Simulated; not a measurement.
# Sr2Cr2AsO3 (P4/nmm): the volume at zero pressure, part 3 of 3

Where does the pressure of Sr2Cr2AsO3 (P4/nmm) vanish?

DFT r²SCAN, scalar-relativistic, plane waves, PAW.

## (4) A new volume, run 3

Input file input.yaml:

```yaml
crystal:
  lattice:
    - [3.9585215446, 0.0, 0.0]
    - [0.0, 3.9585215446, 0.0]
    - [0.0, 0.0, 15.8882897114]
  atoms:
    - { symbol: Sr, position: [0.0, 0.5, 0.1983938476] }
    - { symbol: Sr, position: [0.5, 0.0, 0.8016061524] }
    - { symbol: Sr, position: [0.0, 0.5, 0.4150250563] }
    - { symbol: Sr, position: [0.5, 0.0, 0.5849749437] }
    - { symbol: Cr, position: [0.5, 0.0, 0.3139744068], spin: 2.53 }
    - { symbol: Cr, position: [0.0, 0.5, 0.6860255932], spin: 2.53 }
    - { symbol: Cr, position: [0.5, 0.5, 0.0], spin: 2.78 }
    - { symbol: Cr, position: [0.0, 0.0, 0.0], spin: 2.78 }
    - { symbol: As, position: [0.5, 0.0, 0.0901994889] }
    - { symbol: As, position: [0.0, 0.5, 0.9098005111] }
    - { symbol: O, position: [0.5, 0.5, 0.2971778633] }
    - { symbol: O, position: [0.0, 0.0, 0.7028221367] }
    - { symbol: O, position: [0.0, 0.0, 0.2971778633] }
    - { symbol: O, position: [0.5, 0.5, 0.7028221367] }
    - { symbol: O, position: [0.5, 0.0, 0.4316696839] }
    - { symbol: O, position: [0.0, 0.5, 0.5683303161] }
basis:
  ecutwfc: 500
  ecutrho_ratio: 4
kpoints:
  mp_grid: { grid: [8, 8, 2] }
hamiltonian:
  xc: r2scan
scf:
  occupations: { method: gaussian, width: 0.05 }
output:
  forces: true
  stress: true
  eigenvalues: true
  populations: true
magnetization:
  spin_polarized: true
relax:
  f_tol: 0.01
  max_steps: 40
  cell: { stress_tol: 0.1, fix: [volume] }
```

The run is started by

```bash
dft run input.yaml --threads 8 --pin off --max-ram 22528MiB --backend cpu --events-out ev --progress --plain --runs-dir out
```

Standard output:

```text
Warning: RAYON_NUM_THREADS=8 ignored (pool sized by the plan → 8); use --threads N
Engine: dft, aarch64-unknown-linux-gnu
Pseudopotentials: kind: paw
Pseudopotential: Sr, paw, valence charge 10, recommended cutoff 500 eV (meta_gga), Sr.paw
Pseudopotential: Cr, paw, valence charge 14, recommended cutoff 500 eV (meta_gga), Cr.paw
Pseudopotential: As, paw, valence charge 15, recommended cutoff 500 eV (meta_gga), As.paw
Pseudopotential: O, paw, valence charge 6, recommended cutoff 500 eV (meta_gga), O.paw
Functional definition: r2SCAN
  parameter k0 = 0.174
  parameter k1 = 0.065
  parameter a1 = 4.9479
  exchange = r2scan_x(k0 = k0, k1 = k1, a1 = a1)
  correlation = r2scan_c
Crystal: 16 atoms, lattice volume = 248.968 Å³
Basis set: ecut = 500 eV, 6297 PW (Γ), exchange–correlation on 120×120×480 points (64 copies of the dense FFT grid, shifted against one another)
Bands: 104, of which v1, the nominal top of the filled ones, is band 81 counted from 1 (80 counted from 0)
Symmetry: 16 space group operations
Space group: P4/nmm (ITA 129), of the structure as read, at distance tolerance 6.3e-5 Å
Magnetic group: BNS 129.411 (UNI 1071), of the structure as read, at distance tolerance 6.3e-5 Å
k-points: 30 of 128
Non-local potential: Sr, projectors of the file, l = 0: 3, l = 1: 2, l = 2: 2
Non-local potential: Cr, projectors of the file, l = 0: 3, l = 1: 2, l = 2: 3, l = 3: 1
Non-local potential: As, projectors of the file, l = 0: 2, l = 1: 2, l = 2: 3, l = 3: 1
Non-local potential: O, projectors of the file, l = 0: 2, l = 1: 2, l = 2: 1
PAW form: soft (Blöchl's): semilocal exchange-correlation on the pseudo side does not see the compensation charge
PAW frozen core: Sr, regenerated for the run's functional (the file was generated under x = pbe(κ = 0.804, μ = 0.2195149727645171), c = pbe(β = 0.06672455060314922))
PAW frozen core: Cr, regenerated for the run's functional (the file was generated under x = pbe(κ = 0.804, μ = 0.2195149727645171), c = pbe(β = 0.06672455060314922))
PAW frozen core: As, regenerated for the run's functional (the file was generated under x = pbe(κ = 0.804, μ = 0.2195149727645171), c = pbe(β = 0.06672455060314922))
PAW frozen core: O, regenerated for the run's functional (the file was generated under x = pbe(κ = 0.804, μ = 0.2195149727645171), c = pbe(β = 0.06672455060314922))
PAW one-centre angular grid: Sr, 302 points (default); XC on 160 Gauss nodes
PAW one-centre angular grid: Cr, 590 points (default); XC on 160 Gauss nodes
PAW one-centre angular grid: As, 590 points (default); XC on 160 Gauss nodes
PAW one-centre angular grid: O, 302 points (default); XC on 160 Gauss nodes
Initial density: superposition of atomic densities (chi_scale 0.1, normalization cell, long waves of neutral atoms (reshape's long-wave potential 7.18 eV rms, cloud 2.61 Å wide))
Starting moments: Σ|m| = 10.62 μB on 4 of 16 sites
Initial wavefunctions: pseudopotential atomic-orbital guess
Functional: x = r2scan, c = r2scan; τ floored in thin density (d = 2e-4 eV/Å³)
SCF iter   1: F=—  HF=-40912.183031 eV  |F-HF|=—  |Δ(HF+E_count)|=         —  Δρ=5.26e-2 (↑5.26e-2 ↓4.65e-2)  dr2=6.24e1  dr2_τ=1.88e-1  dr2_m=3.17e-1  M=8.986 μB ∫|m|=10.179 μB  β_m=1.00  ethr=3.10e-3  ⟨swp⟩=10.1  Hψ=30974  notcnv=0  defer=21
Mixer restart at iter 1: flushing history
preconditioner: auto → Kerker (q_TF=auto, 2.540 Å⁻¹)  [metal: Δε(μ)=0.002 eV  Ē_g=12.516 eV  σ=0.050 eV  W_gap=0.02  n_scr=84 (ndim 8)  ℏωp=23.8 eV  f_vac=0.000  D(μ)=10.21/eV (n_scr^D=84)]
spin=Collinear: Kerker preconditioning applied to the charge; magnetization (m = ρ↑ − ρ↓) channel mixes plain (no charge-response kernel on spin).
SCF iter   2: F=—  HF=-40911.402301 eV  |F-HF|=—  |Δ(HF+E_count)|=   7.81e-1  Δρ=3.23e-2 (↑2.18e-2 ↓3.23e-2)  dr2=2.44e1  dr2_τ=4.51e-2  dr2_m=2.76e-1  M=9.422 μB ∫|m|=10.601 μB  β_m=0.70  ethr=3.10e-3  ⟨swp⟩=3.3  Hψ=13044  notcnv=0  defer=727  κ⁻¹=1.0e0(r=1)
SCF iter   3: F=—  HF=-40909.779728 eV  |F-HF|=—  |Δ(HF+E_count)|=    1.62e0  Δρ=2.12e-2 (↑2.12e-2 ↓1.41e-2)  dr2=3.66e0  dr2_τ=4.26e-2  dr2_m=2.58e-1  M=10.531 μB ∫|m|=11.507 μB  β_m=1.00  ethr=3.10e-3  ⟨swp⟩=3.7  Hψ=12882  notcnv=0  defer=720  κ⁻¹=2.6e-2(r=2)
SCF iter   4: F=—  HF=-40909.915158 eV  |F-HF|=—  |Δ(HF+E_count)|=   1.35e-1  Δρ=9.55e-3 (↑7.19e-3 ↓9.55e-3)  dr2=9.28e-1  dr2_τ=1.33e-2  dr2_m=9.54e-3  M=11.089 μB ∫|m|=11.965 μB  β_m=1.00  ethr=2.26e-3  ⟨swp⟩=2.6  Hψ=12358  notcnv=0  defer=739  κ⁻¹=8.3e-3(r=3)
SCF iter   5: F=—  HF=-40910.299856 eV  |F-HF|=—  |Δ(HF+E_count)|=   3.85e-1  Δρ=4.14e-3 (↑3.41e-3 ↓4.14e-3)  dr2=2.58e-1  dr2_τ=1.82e-3  dr2_m=4.74e-3  M=11.277 μB ∫|m|=12.200 μB  β_m=1.00  ethr=5.73e-4  ⟨swp⟩=3.1  Hψ=12135  notcnv=0  defer=736  κ⁻¹=4.1e-3(r=4)
SCF iter   6: F=—  HF=-40910.409928 eV  |F-HF|=—  |Δ(HF+E_count)|=         —  Δρ=3.01e-3 (↑3.01e-3 ↓2.95e-3)  dr2=8.24e-2  dr2_τ=1.21e-3  dr2_m=3.18e-3  M=11.417 μB ∫|m|=12.433 μB  β_m=1.00  ethr=1.59e-4  ⟨swp⟩=2.2  Hψ=11583  notcnv=0  defer=736  κ⁻¹=4.1e-3(r=4)
SCF iter   7: F=—  HF=-40910.417508 eV  |F-HF|=—  |Δ(HF+E_count)|=   7.58e-3  Δρ=2.25e-3 (↑2.25e-3 ↓2.23e-3)  dr2=5.66e-2  dr2_τ=6.66e-4  dr2_m=2.95e-4  M=11.442 μB ∫|m|=12.476 μB  β_m=1.00  ethr=5.09e-5  ⟨swp⟩=2.0  Hψ=7153  notcnv=0  defer=737  κ⁻¹=2.0e-4(r=5)
SCF iter   8: F=—  HF=-40910.434323 eV  |F-HF|=—  |Δ(HF+E_count)|=   1.68e-2  Δρ=1.12e-3 (↑1.12e-3 ↓8.84e-4)  dr2=1.20e-2  dr2_τ=1.19e-4  dr2_m=6.08e-4  M=11.480 μB ∫|m|=12.548 μB  β_m=1.00  ethr=3.49e-5  ⟨swp⟩=2.0  Hψ=9365  notcnv=0  defer=737  κ⁻¹=3.7e-5(r=6)
SCF iter   9: F=—  HF=-40910.434121 eV  |F-HF|=—  |Δ(HF+E_count)|=   2.02e-4  Δρ=5.75e-4 (↑5.75e-4 ↓5.72e-4)  dr2=5.65e-3  dr2_τ=4.94e-5  dr2_m=4.14e-5  M=11.469 μB ∫|m|=12.536 μB  β_m=1.00  ethr=7.42e-6  ⟨swp⟩=2.2  Hψ=12271  notcnv=0  defer=731  κ⁻¹=5.6e-6(r=7)
SCF iter  10: F=—  HF=-40910.436590 eV  |F-HF|=—  |Δ(HF+E_count)|=   2.47e-3  Δρ=3.84e-4 (↑3.68e-4 ↓3.84e-4)  dr2=3.58e-3  dr2_τ=2.08e-5  dr2_m=1.28e-5  M=11.468 μB ∫|m|=12.531 μB  β_m=1.00  ethr=3.49e-6  ⟨swp⟩=1.5  Hψ=6379  notcnv=0  defer=731  κ⁻¹=2.4e-6(r=8)
SCF iter  11: F=—  HF=-40910.437481 eV  |F-HF|=—  |Δ(HF+E_count)|=   8.91e-4  Δρ=2.40e-4 (↑2.17e-4 ↓2.40e-4)  dr2=1.27e-3  dr2_τ=7.46e-6  dr2_m=2.44e-5  M=11.475 μB ∫|m|=12.537 μB  β_m=1.00  ethr=2.21e-6  ⟨swp⟩=2.0  Hψ=10160  notcnv=0  defer=731  κ⁻¹=2.0e-6(r=8)
SCF iter  12: F=—  HF=-40910.437007 eV  |F-HF|=—  |Δ(HF+E_count)|=   4.74e-4  Δρ=1.97e-4 (↑1.97e-4 ↓1.85e-4)  dr2=6.61e-4  dr2_τ=6.07e-6  dr2_m=4.23e-6  M=11.475 μB ∫|m|=12.536 μB  β_m=1.00  ethr=7.85e-7  ⟨swp⟩=2.0  Hψ=7315  notcnv=0  defer=731  κ⁻¹=1.8e-5(r=8)
SCF iter  13: F=—  HF=-40910.437256 eV  |F-HF|=—  |Δ(HF+E_count)|=   2.49e-4  Δρ=1.22e-4 (↑1.22e-4 ↓1.03e-4)  dr2=3.63e-4  dr2_τ=1.47e-6  dr2_m=2.07e-6  M=11.472 μB ∫|m|=12.536 μB  β_m=1.00  ethr=4.08e-7  ⟨swp⟩=2.0  Hψ=9405  notcnv=0  defer=731  κ⁻¹=3.1e-5(r=8)
SCF iter  14: F=—  HF=-40910.437286 eV  |F-HF|=—  |Δ(HF+E_count)|=   2.95e-5  Δρ=8.99e-5 (↑8.99e-5 ↓8.54e-5)  dr2=2.43e-4  dr2_τ=7.58e-7  dr2_m=9.33e-7  M=11.470 μB ∫|m|=12.533 μB  β_m=1.00  ethr=2.24e-7  ⟨swp⟩=1.7  Hψ=6478  notcnv=0  defer=731  κ⁻¹=1.6e-4(r=8)
SCF iter  15: F=—  HF=-40910.437274 eV  |F-HF|=—  |Δ(HF+E_count)|=   1.22e-5  Δρ=5.72e-5 (↑5.07e-5 ↓5.72e-5)  dr2=1.26e-4  dr2_τ=4.62e-7  dr2_m=9.89e-7  M=11.471 μB ∫|m|=12.532 μB  β_m=1.00  ethr=1.50e-7  ⟨swp⟩=2.0  Hψ=7858  notcnv=0  defer=731  κ⁻¹=4.7e-5(r=8)
SCF iter  16: F=—  HF=-40910.437253 eV  |F-HF|=—  |Δ(HF+E_count)|=   2.04e-5  Δρ=5.52e-5 (↑5.19e-5 ↓5.52e-5)  dr2=8.89e-5  dr2_τ=4.58e-7  dr2_m=1.39e-7  M=11.471 μB ∫|m|=12.533 μB  β_m=1.00  ethr=7.79e-8  ⟨swp⟩=1.9  Hψ=6520  notcnv=0  defer=731  κ⁻¹=1.4e-4(r=8)
SCF iter  17: F=—  HF=-40910.437226 eV  |F-HF|=—  |Δ(HF+E_count)|=   2.73e-5  Δρ=5.28e-5 (↑5.28e-5 ↓4.57e-5)  dr2=4.09e-5  dr2_τ=3.18e-7  dr2_m=3.39e-7  M=11.471 μB ∫|m|=12.533 μB  β_m=1.00  ethr=5.49e-8  ⟨swp⟩=2.0  Hψ=9429  notcnv=0  defer=731  κ⁻¹=3.1e-4(r=8)
SCF iter  18: F=—  HF=-40910.437253 eV  |F-HF|=—  |Δ(HF+E_count)|=   2.71e-5  Δρ=3.02e-5 (↑2.70e-5 ↓3.02e-5)  dr2=1.68e-5  dr2_τ=1.16e-7  dr2_m=1.93e-7  M=11.470 μB ∫|m|=12.532 μB  β_m=1.00  ethr=2.53e-8  ⟨swp⟩=2.0  Hψ=10948  notcnv=0  defer=731  κ⁻¹=2.6e-4(r=8)
SCF iter  19: F=—  HF=-40910.437256 eV  |F-HF|=—  |Δ(HF+E_count)|=   3.21e-6  Δρ=2.52e-5 (↑2.52e-5 ↓1.95e-5)  dr2=6.42e-6  dr2_τ=5.81e-8  dr2_m=1.82e-7  M=11.469 μB ∫|m|=12.531 μB  β_m=1.00  ethr=1.04e-8  ⟨swp⟩=2.0  Hψ=8027  notcnv=0  defer=731  κ⁻¹=1.2e-3(r=8)
SCF iter  20: F=—  HF=-40910.437258 eV  |F-HF|=—  |Δ(HF+E_count)|=   1.89e-6  Δρ=1.52e-5 (↑1.52e-5 ↓1.18e-5)  dr2=2.99e-6  dr2_τ=1.76e-8  dr2_m=8.61e-8  M=11.469 μB ∫|m|=12.531 μB  β_m=1.00  ethr=3.96e-9  ⟨swp⟩=2.0  Hψ=10916  notcnv=0  defer=731  κ⁻¹=3.0e-3(r=8)
SCF iter  21: F=—  HF=-40910.437259 eV  |F-HF|=—  |Δ(HF+E_count)|=   4.22e-7  Δρ=8.68e-6 (↑8.68e-6 ↓8.23e-6)  dr2=1.20e-6  dr2_τ=1.09e-8  dr2_m=8.92e-9  M=11.469 μB ∫|m|=12.532 μB  β_m=1.00  ethr=1.85e-9  ⟨swp⟩=2.0  Hψ=10979  notcnv=0  defer=731  κ⁻¹=1.3e-3(r=8)
SCF iter  22: F=—  HF=-40910.437258 eV  |F-HF|=—  |Δ(HF+E_count)|=   4.61e-7  Δρ=6.02e-6 (↑5.69e-6 ↓6.02e-6)  dr2=5.91e-7  dr2_τ=4.41e-9  dr2_m=2.12e-9  M=11.469 μB ∫|m|=12.531 μB  β_m=1.00  ethr=7.38e-10  ⟨swp⟩=2.1  Hψ=10900  notcnv=0  defer=731  κ⁻¹=2.8e-4(r=8)
SCF iter  23: F=—  HF=-40910.437258 eV  |F-HF|=—  |Δ(HF+E_count)|=   2.62e-9  Δρ=2.82e-6 (↑2.82e-6 ↓2.70e-6)  dr2=1.04e-7  dr2_τ=1.07e-9  dr2_m=1.75e-9  M=11.469 μB ∫|m|=12.531 μB  β_m=1.00  ethr=3.65e-10  ⟨swp⟩=2.0  Hψ=11049  notcnv=0  defer=731  κ⁻¹=5.5e-4(r=8)
SCF iter  24: F=—  HF=-40910.437258 eV  |F-HF|=—  |Δ(HF+E_count)|=   5.60e-8  Δρ=2.39e-6 (↑2.37e-6 ↓2.39e-6)  dr2=3.45e-8  dr2_τ=7.12e-10  dr2_m=1.24e-9  M=11.469 μB ∫|m|=12.531 μB  β_m=1.00  ethr=6.44e-11  ⟨swp⟩=2.1  Hψ=10540  notcnv=0  defer=731  κ⁻¹=2.2e-4(r=8)
SCF iter  25: F=-40910.437258 eV  HF=-40910.437258 eV  |F-HF|=2.94e-9  |Δ(HF+E_count)|=   3.76e-8  Δρ=1.63e-6 (↑1.63e-6 ↓1.14e-6)  dr2=1.06e-8  dr2_τ=2.94e-10  dr2_m=8.01e-10  M=11.469 μB ∫|m|=12.531 μB  ethr=2.13e-11  ⟨swp⟩=11.8  Hψ=30610  notcnv=0
SCF 1 converged in 25 iterations: F = -40910.437258 eV  dr2 = 1.06e-8
relax step   1: F+E_penalty+E_count = -40910.43725810 eV  Δ(F+E_penalty+E_count) = +0.000e0 eV  max|allowed force component| = 4.432e-2 eV/Å  Δτ_max = 0.0000 Å  P = -0.023 GPa  Ω = 248.968 Å³  fix = [volume]  reactions: volume -0.023 GPa  (25 SCF iters, dr2 threshold 1.00e-7 eV, accepted)
[... 23 lines left out ...]
relax step   2: F+E_penalty+E_count = -40910.43644295 eV  Δ(F+E_penalty+E_count) = +8.152e-4 eV  max|allowed force component| = 8.661e-2 eV/Å  Δτ_max = 0.0152 Å  P = -0.194 GPa  Ω = 248.968 Å³  energy of the carried Pulay correction = +3.374e-17 eV  fix = [volume]  (16 SCF iters, dr2 threshold 1.23e-7 eV, rejected (line search))
[... 42 lines left out ...]
relax step   4: F+E_penalty+E_count = -40910.43751670 eV  Δ(F+E_penalty+E_count) = -1.577e-5 eV  max|allowed force component| = 1.166e-2 eV/Å  Δτ_max = 0.0012 Å  P = -0.098 GPa  Ω = 248.968 Å³  energy of the carried Pulay correction = +2.463e-15 eV  fix = [volume]  reactions: volume -0.098 GPa  (12 SCF iters, dr2 threshold 4.28e-8 eV, accepted)
[... 35 lines left out ...]
relax step   6: F+E_penalty+E_count = -40910.43754726 eV  Δ(F+E_penalty+E_count) = -1.750e-5 eV  max|allowed force component| = 5.424e-3 eV/Å  Δτ_max = 0.0009 Å  P = -0.107 GPa  Ω = 248.968 Å³  energy of the carried Pulay correction = +3.813e-15 eV  fix = [volume]  reactions: volume -0.107 GPa  (13 SCF iters, dr2 threshold 1.50e-8 eV, accepted)
[... 17 lines left out ...]
relax step   7: F+E_penalty+E_count = -40910.43754396 eV  Δ(F+E_penalty+E_count) = +3.299e-6 eV  max|allowed force component| = 5.416e-3 eV/Å  Δτ_max = 0.0000 Å  P = -0.107 GPa  Ω = 248.968 Å³  fix = [volume]  reactions: volume -0.107 GPa  stress off target by 1.55e-2 GPa on what of the cell is left free  SCF on the basis re-selected at this cell (its energy is not comparable with the rows above)  (12 SCF iters)
[... 1 line left out ...]
an SCF from ferrimagnetic starting moments (0.00, 0.00, 0.00, 0.00, 2.78, -2.78, 2.78, 2.78, 0.00, 0.00, 0.00, 0.00, 0.00, 0.00, 0.00, 0.00 Bohr magnetons, atom by atom) was not made, so that it is not known whether that order lies lower: the deck asks for what bars it, or types moments that do (magnetization.spin_polarized, in the input reference, names some of the keys), or the run goes by scf.lower_state_search: light, the default, which as a rule tries one only behind a close that has lost an order of both signs, or on which an open d or half-filled 4f shell of a PAW file has lost a moment that was set nearer to Hund's than to what is left; or, under a Hubbard U, one that names an f shell that the input leaves bare beside given moments, or a larger moment for a shell of low spin that is given one. standard, with a start from the atoms, tries one behind each close (in a relaxation, ahead of its steps or at their end). To set out from that order, type those moments (crystal.atoms[].spin; where shells were raised to Hund's moment, beside crystal.symmetry.detect: false) under scf.lower_state_search: light. The bands of the close that named these starting moments, or of the one ahead of a search that led to it (under cold or Methfessel-Paxton smearing those of the Gaussian ahead of it) read a cost of +3.52 meV for the turn to them, carried on from a small turn (+3.52 by the pairs of d shells alone)
SCF converged after 12 iterations
Stability not checked: this state was not tested for a lower state beside it, because the mixer in use, unlike msr1, does not test its closes by its own steps (another_mixer; see scf.mixing.algorithm and scf.lower_state_search)
Magnetization: 11.4742 μB (86.7371 up, 75.2629 down)
Absolute magnetization: 12.5446 μB (∫|ρ↑−ρ↓|, with the PAW one-centre terms)
Spin contamination: 0.2704 ħ² per cell (⟨S²⟩ above its minimum at these occupations)
Per-site moments (μB) at R_I (Å): [(4.877979743648647e-5, 1.0419963195969983), (4.877979743635567e-5, 1.0419963195969983), (0.0018974107519466254, 1.004854081545616), (0.0018974107519462331, 1.004854081545616), (2.295873810528745, 0.7722483197964106), (2.295873810528746, 0.7722483197964113), (2.5232571529157486, 1.0083470487817756), (2.5232571529157486, 1.0083470487817756), (-0.1277231183947297, 1.008347048781777), (-0.12772311839472966, 1.0083470487817756), (0.03907845373612299, 0.8240912345347974), (0.03907845373612337, 0.8240912345347973), (0.03907845373612457, 0.8240912345347974), (0.03907845373612404, 0.8240912345347973), (0.03830773505186386, 0.7722483197964106), (0.038307735051864064, 0.7722483197964113)]
Free energy (F): -40910.437544 eV
Harris-Foulkes:  -40910.437544 eV  (|F-HF|=6.55e-11)
Internal energy: -40910.434414 eV  (E = F + TS)
E sigma→0 (E₀):  -40910.435979 eV
Entropy (-TS):   -0.003130 eV (-0.196 meV/atom)
Fermi energy:    11.697113 eV
--- Per-component energies (eV) ---
  E_band       = -1732.944949
  E_kinetic    = 3626.942991
  E_local      = -17194.343580  (includes V_loc(G=0)·N_el)
  E_nonlocal   = 81.461679
  E_hartree    = 7442.990057
  E_xc         = -1799.244960
  E_vxc        = -2320.557879  (∫ρ·V_xc dr)
  E_paw        = -20339.480116  (= ΣΔE_a)
  E_vpaw       = -949.880500  (= ΣTr[D̂ρ^β])
  E_aug_tail   = 0.006827  (compensation charges beyond the density's cutoff)
  E_vtau       = 137.444516  (kinetic-family band-sum trace: ∫τ·v_τ [+ j·A + Jᵃ·Aᵃ] dr)
  E_ewald      = -12723.987398
  E_core_change = -4.779916  (= ΣΔE_core)
  E_smearing   = -0.003130  (= −TS)
  E_closure    = 0.000000  (closes the sum)
  Σ components = -40910.437544   (vs F -40910.437544, Δ=0.00e0)
--- Forces (eV/Å), atoms counted from 1 ---
  atom   1  Sr    -0.00000000     0.00000000     0.00099713
  atom   2  Sr     0.00000000     0.00000000    -0.00099713
  atom   3  Sr     0.00000000     0.00000000    -0.00295086
  atom   4  Sr    -0.00000000     0.00000000     0.00295086
  atom   5  Cr    -0.00000000     0.00000000    -0.00541613
  atom   6  Cr    -0.00000000     0.00000000     0.00541613
  atom   7  Cr    -0.00000000     0.00000000     0.00000000
  atom   8  Cr     0.00000000     0.00000000    -0.00000000
  atom   9  As     0.00000000     0.00000000     0.00178517
  atom  10  As    -0.00000000     0.00000000    -0.00178517
  atom  11  O     -0.00000000     0.00000000     0.00078525
  atom  12  O      0.00000000     0.00000000    -0.00078525
  atom  13  O     -0.00000000     0.00000000     0.00078525
  atom  14  O      0.00000000     0.00000000    -0.00078525
  atom  15  O     -0.00000000     0.00000000     0.00339703
  atom  16  O     -0.00000000     0.00000000    -0.00339703
  max |Σ_I F_I| component: 8.67e-19 eV/Å
--- Stress (GPa, compression-positive) ---
       -0.114400       0.000000      -0.000000
        0.000000      -0.114400       0.000000
       -0.000000       0.000000      -0.091174
  P = ⅓ Tr σ = -0.1067 GPa (-1.067 kbar)
--- Band table (eV; the first three rows and the last of 60) ---
[... 4 lines left out ...]
--- Relaxed structure (6 steps of the walk, 5 accepted, 1 SCFs on fresh bases) ---
  F+E_penalty+E_count = -40910.43754396 eV   max|allowed force component| = 5.416e-3 eV/Å   (the final SCF, on the basis selected at the relaxed cell)
  cell:  # Å, volume = 248.9678 Å³
    - [3.9601020207847113, 5.6806808066552016e-36, 0.0]
    - [5.6806808066552016e-36, 3.9601020207847113, 0.0]
    - [0.0, 0.0, 15.875610213516845]
  atoms:
    - { symbol: Sr, position: [-3.7178499867889897e-36, 0.5, 0.19813431350826205] }
    - { symbol: Sr, position: [0.5, -1.662936096327344e-37, 0.8018656864917382] }
    - { symbol: Sr, position: [-1.8173515909863114e-36, 0.5, 0.41496015248075646] }
    - { symbol: Sr, position: [0.5, -1.662936096327344e-37, 0.5850398475192438] }
    - { symbol: Cr, position: [0.5, 5.939057486883369e-37, 0.3136721976705221] }
    - { symbol: Cr, position: [1.9836452006190457e-36, 0.5, 0.6863278023294782] }
    - { symbol: Cr, position: [0.5, 0.5, 1.2794826317597362e-21] }
    - { symbol: Cr, position: [2.553794719359849e-36, -1.6629360963273437e-37, 1.2794826317597362e-21] }
    - { symbol: As, position: [0.5, 1.3541051070094086e-36, 0.0902945760461031] }
    - { symbol: As, position: [-3.7178499867889897e-36, 0.5, 0.9097054239538972] }
    - { symbol: O, position: [0.5, 0.5, 0.29693653384752666] }
    - { symbol: O, position: [4.632464839769028e-37, -1.6629360963273437e-37, 0.7030634661524736] }
    - { symbol: O, position: [3.123944238100653e-36, -1.6629360963273437e-37, 0.29693653384752666] }
    - { symbol: O, position: [0.5, 0.5, 0.7030634661524736] }
    - { symbol: O, position: [0.5, -1.662936096327344e-37, 0.43159630349836786] }
    - { symbol: O, position: [4.632464839769027e-37, 0.5, 0.5684036965016324] }
--- Löwdin populations: 16 sites ---
  site symbol       q [e]    m [muB]
     0     Sr      8.3238     0.0011
     1     Sr      8.3238     0.0011
     2     Sr      8.2750     0.0165
     3     Sr      8.2750     0.0165
     4     Cr     12.8406     2.7629
     5     Cr     12.8406     2.7629
     6     Cr     13.6339     2.9496
     7     Cr     13.6339     2.9496
     8     As     15.8543    -0.2667
     9     As     15.8543    -0.2667
    10      O      7.0815     0.0563
    11      O      7.0815     0.0563
    12      O      7.0815     0.0563
    13      O      7.0815     0.0563
    14      O      7.1097     0.0613
    15      O      7.1097     0.0613
  spilling = 0.009875 (of n_electrons = 162.000000)
```

It took 5.4 min on 8 threads of Arm Neoverse V2, shared host; peak memory 3.1 GiB.

The steps of the relaxation:

```tsv
step	energy from step 1 (meV/atom)	largest force component (eV/Å)	pressure (GPa)	volume (Å³/atom)
1	0.0	0.044	-0.02	15.560
2	0.1	0.087	-0.19	15.560
3	0.0	0.026	-0.09	15.560
4	0.0	0.012	-0.10	15.560
5	0.0	0.015	-0.10	15.560
6	0.0	0.005	-0.11	15.560
7	0.0	0.005	-0.11	15.560
```

Step 1 is the start. Step 2 was tried and not accepted. Step 7 repeats the geometry before it on a plane-wave basis chosen anew for the final cell, which leaves the energy as it was.

In short: volume 15.560 Å³/atom, pressure -0.11 GPa, metallic, spin moments in the atoms' spheres Cr 2.30, 2.52; As -0.13 μB.

## (5) The runs together

```tsv
run	functional	volume (Å³/atom)	pressure (GPa)	energy from the first of its functional (meV/atom)	k mesh
1	PBE	15.623	0.06	0.0	6×6×2
2	r2SCAN	15.623	-0.48	0.0	8×8×2
3	r2SCAN	15.560	-0.11	-0.1	8×8×2
```

The functional changes along the chain: a cheaper one finds the volume first.

## (6) What came out

This closing draws on all 3 parts. Changes of volume or cell count from the first structure of part 1.

```
              quantity                                                                       value
                volume                                                              15.560 Å³/atom
              pressure                                                                   -0.11 GPa
     conventional cell  a = 3.960 Å, b = 3.960 Å, c = 15.876 Å, α = 90.00°, β = 90.00°, γ = 90.00°
       gap on the mesh                                                                none (metal)
moments in the spheres                                                  Cr 2.30, 2.52; As -0.13 μB
```

In words: The volume went from 15.32 to 15.56 Å³/atom (+1.5 %), where 0.11 GPa is left. Only the order of the starting moments is followed; others weren't tried in this session.
